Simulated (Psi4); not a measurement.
# M06-2X/def2-SVPD (core potential) run of InH2F (SMILES [H][In]([H])[F])

Aim: the vertical ionisation energy of InH2F at M06-2X/def2-SVPD (core potential), from 2 runs. 

Program for the calculation: Psi4 1.11.

### 1 Starting point

InH2F: 4 atoms, total charge 0, spin state singlet. SMILES: `[H][In]([H])[F]`. Geometry: a GFN2-xTB relaxation, a rough one for these elements and not checked as a minimum.

Bond lengths: In1–F4 1.946 Å, In1–H2 1.693 Å, In1–H3 1.691 Å. Angles: H2–In1–F4 114.4°, H3–In1–F4 114.5°, H2–In1–H3 131.1°.

### 2 The energy at M06-2X/def2-SVPD (core potential)

Contents of job.py:

```python
import psi4

psi4.set_memory(1600000000)
psi4.set_num_threads(1)
psi4.core.set_output_file('psi4.out', False)

m = psi4.geometry("""
0 1
In     0.13073125     0.22172157    -0.00035905
H      3.30928839    -0.13940510     0.02566248
H     -1.68457746     2.85223923    -0.03564023
F     -1.75544219    -2.93457460     0.01031790
units au
symmetry c1
""")

psi4.set_options({
    'puream': True,
    'e_convergence': 1e-09,
    'd_convergence': 1e-08,
    'scf_type': 'pk',
    'dft_radial_points': 99,
    'dft_spherical_points': 590,
})

E, wfn = psi4.energy("m06-2x/def2-SVPD", molecule=m, return_wfn=True)
psi4.oeprop(wfn, "QUADRUPOLE", "MAYER_INDICES", "LOWDIN_CHARGES")
print('E =', round(E, 9))
```

On the command line:

```
$ python job.py
```

psi4.out:

```text
[...]
    !!!  WARNING: ECP capability is in beta. Please check occupations closely.  !!!
[...]
  Running in c1 symmetry.
[...]
  Nuclear repulsion =   67.818386842361534
[...]
  Multiplicity = 1
[...]
  Nalpha       = 16
  Nbeta        = 16
[...]
    Number of basis functions: 71
[...]
   @RKS iter   1:  -290.86870071592460   -1.06397e+00   7.82832e-03 DIIS/ADIIS
[...]
   @RKS iter  10:  -290.99405534583536   -1.06297e-11   6.76292e-09 DIIS
[...]
    Orbital Energies [Eh]
    ---------------------
    Doubly Occupied:
       1A    -25.176896     2A     -4.907833     3A     -3.292077
       4A     -3.280671     5A     -3.279392     6A     -1.207522
       7A     -0.912037     8A     -0.906633     9A     -0.903610
      10A     -0.901740    11A     -0.895938    12A     -0.516809
      13A     -0.450635    14A     -0.444865    15A     -0.423431
      16A     -0.363007
[...]
  @RKS Final Energy:  -290.99405534583536
   => Energetics <=
    Nuclear Repulsion Energy =             67.8183868423615337
    One-Electron Energy =                -610.8370444275683440
    Two-Electron Energy =                 265.5166975966411087
    DFT Exchange-Correlation Energy =     -13.4920953572696316
    Empirical Dispersion Energy =           0.0000000000000000
    VV10 Nonlocal Energy =                  0.0000000000000000
    Total Energy =                       -290.9940553458353634
[...]
 Multipole Moments:
 ------------------------------------------------------------------------------------
     Multipole            Electronic (a.u.)      Nuclear  (a.u.)        Total (a.u.)
 ------------------------------------------------------------------------------------
 L = 1.  Multiply by 2.5417464519 to convert [e a0] to [Debye]
 Dipole X            :          8.0918022           -7.4990949            0.5927073
 Dipole Y            :         13.5547282          -12.5579183            0.9968099
 Dipole Z            :         -0.0442280            0.0412730           -0.0029550
 Magnitude           :                                                    1.1597157
 L = 2.  Multiply by 1.3450342976 to convert [e a0^2] to [Debye ang]
 Quadrupole XX       :        -64.2010533           39.5578022          -24.6432510
 Quadrupole XY       :        -39.1980955           37.8477635           -1.3503320
[...]
```

Standard output:

```text
E = -290.994055346
```

It took 17 s on 1 thread of Intel Xeon Platinum 8259CL at 2.50GHz (Skylake/Cascade Lake), shared host; peak memory 0.79 GiB.

### 3 The doublet cation: energy and forces at UM06-2X/def2-SVPD (core potential)

Contents of run_ase.py:

```python
import numpy as np
from ase.calculators.psi4 import Psi4
from ase import Atoms

mol = Atoms(['In', 'H', 'H', 'F'], positions=[
    [0.069180, 0.117330, -0.000190],
    [1.751200, -0.073770, 0.013580],
    [-0.891440, 1.509340, -0.018860],
    [-0.928940, -1.552910, 0.005460],
])
calc = Psi4(atoms=mol, method='m06-2x', basis='def2-SVPD', memory='1600MB', num_threads=1, charge=1, multiplicity=2, label='fh2in', reference='uks')
calc.psi4.set_options({'puream': True, 'e_convergence': 1e-09, 'd_convergence': 1e-08, 'scf_type': 'pk', 'dft_radial_points': 99, 'dft_spherical_points': 590, 'maxiter': 200})
mol.calc = calc

forces = mol.get_forces()
print(f'energy: {mol.get_potential_energy():.6f} eV')
print('forces / eV A^-1')
print(np.round(forces, 5))
```

On the command line:

```
$ python run_ase.py
```

fh2in.dat:

```text
[...]
    !!!  WARNING: ECP capability is in beta. Please check occupations closely.  !!!
[...]
  Running in c1 symmetry.
[...]
  Nuclear repulsion =   67.818386914689327
[...]
  Multiplicity = 2
[...]
  Nalpha       = 16
  Nbeta        = 15
[...]
    Number of basis functions: 71
[...]
   @UKS iter   1:  -290.45611254180091   -6.66630e-01   7.55365e-03 ADIIS/DIIS
[...]
   @UKS iter  14:  -290.57764142231366   -1.25056e-12   3.99301e-09 DIIS
[...]
   @S^2 Observed:                7.794458298E-01
[...]
    Orbital Energies [Eh]
    ---------------------
    Alpha Occupied:
       1A    -25.429822     2A     -5.192696     3A     -3.572073
       4A     -3.570962     5A     -3.563420     6A     -1.453296
       7A     -1.199381     8A     -1.190935     9A     -1.188888
      10A     -1.183375    11A     -1.175972    12A     -0.796766
      13A     -0.716418    14A     -0.689360    15A     -0.682874
      16A     -0.674714
    Alpha Virtual:
      17A     -0.273501    18A     -0.243261    19A     -0.186690
      20A     -0.136922    21A     -0.108974    22A     -0.103538
      23A     -0.077813    24A     -0.074969    25A     -0.066151
[...]
  @UKS Final Energy:  -290.57764142231366
   => Energetics <=
    Nuclear Repulsion Energy =             67.8183869146893272
    One-Electron Energy =                -602.1562758959387338
    Two-Electron Energy =                 257.0940188643815532
    DFT Exchange-Correlation Energy =     -13.3337713054457776
    Empirical Dispersion Energy =           0.0000000000000000
    VV10 Nonlocal Energy =                  0.0000000000000000
    Total Energy =                       -290.5776414223136612
[...]
 Multipole Moments:
 ------------------------------------------------------------------------------------
     Multipole            Electronic (a.u.)      Nuclear  (a.u.)        Total (a.u.)
 ------------------------------------------------------------------------------------
 L = 1.  Multiply by 2.5417464519 to convert [e a0] to [Debye]
 Dipole X            :          8.5029747           -7.4990949            1.0038798
 Dipole Y            :         14.2284839          -12.5579183            1.6705657
 Dipole Z            :         -0.0468404            0.0412730           -0.0055674
 Magnitude           :                                                    1.9489985
[...]
  -Total Gradient:
     Atom            X                  Y                   Z
    ------   -----------------  -----------------  -----------------
       1        0.022840353828     0.038030770666    -0.000131374748
       2       -0.026537080785    -0.004121977370    -0.000163497553
       3        0.008836858273    -0.025452360023     0.000271839697
       4       -0.005003340486    -0.008227556803     0.000022403573
[...]
```

The script printed:

```text
energy: -7907.020371 eV
forces / eV A^-1
[[-1.17450e+00 -1.95562e+00  6.76000e-03]
 [ 1.36459e+00  2.11960e-01  8.41000e-03]
 [-4.54410e-01  1.30881e+00 -1.39800e-02]
 [ 2.57280e-01  4.23080e-01 -1.15000e-03]]
```

Run time: 37 s. Hardware: 1 thread of Intel Xeon Platinum 8259CL at 2.50GHz (Skylake/Cascade Lake), shared host; peak memory 0.81 GiB.

### 4 Results

Level: M06-2X/def2-SVPD (core potential).

| quantity | value |
| --- | --- |
| singlet InH2F: total energy | -290.99406 Eh |
| singlet InH2F: dipole moment | 2.95 D |
| singlet InH2F: HOMO energy | -9.88 eV |
| singlet InH2F: LUMO energy | -1.40 eV |
| singlet InH2F: HOMO–LUMO gap | 8.48 eV |
| doublet cation: total energy | -290.57764 Eh |
| doublet cation: HOMO energy (highest over α and β) | -17.67 eV |
| doublet cation: LUMO energy (lowest over α and β) | -12.81 eV |
| doublet cation: ⟨S²⟩ | 0.779 |
| doublet cation: largest force on an atom | 2.281 eV/Å |
| vertical ionisation energy (to the doublet cation) | 11.331 eV |

What this shows: The vertical ionisation energy comes to 11.33 eV (1093 kJ/mol). −ε(HOMO) before ionisation, 9.88 eV, is 1.45 eV below this ionisation energy.
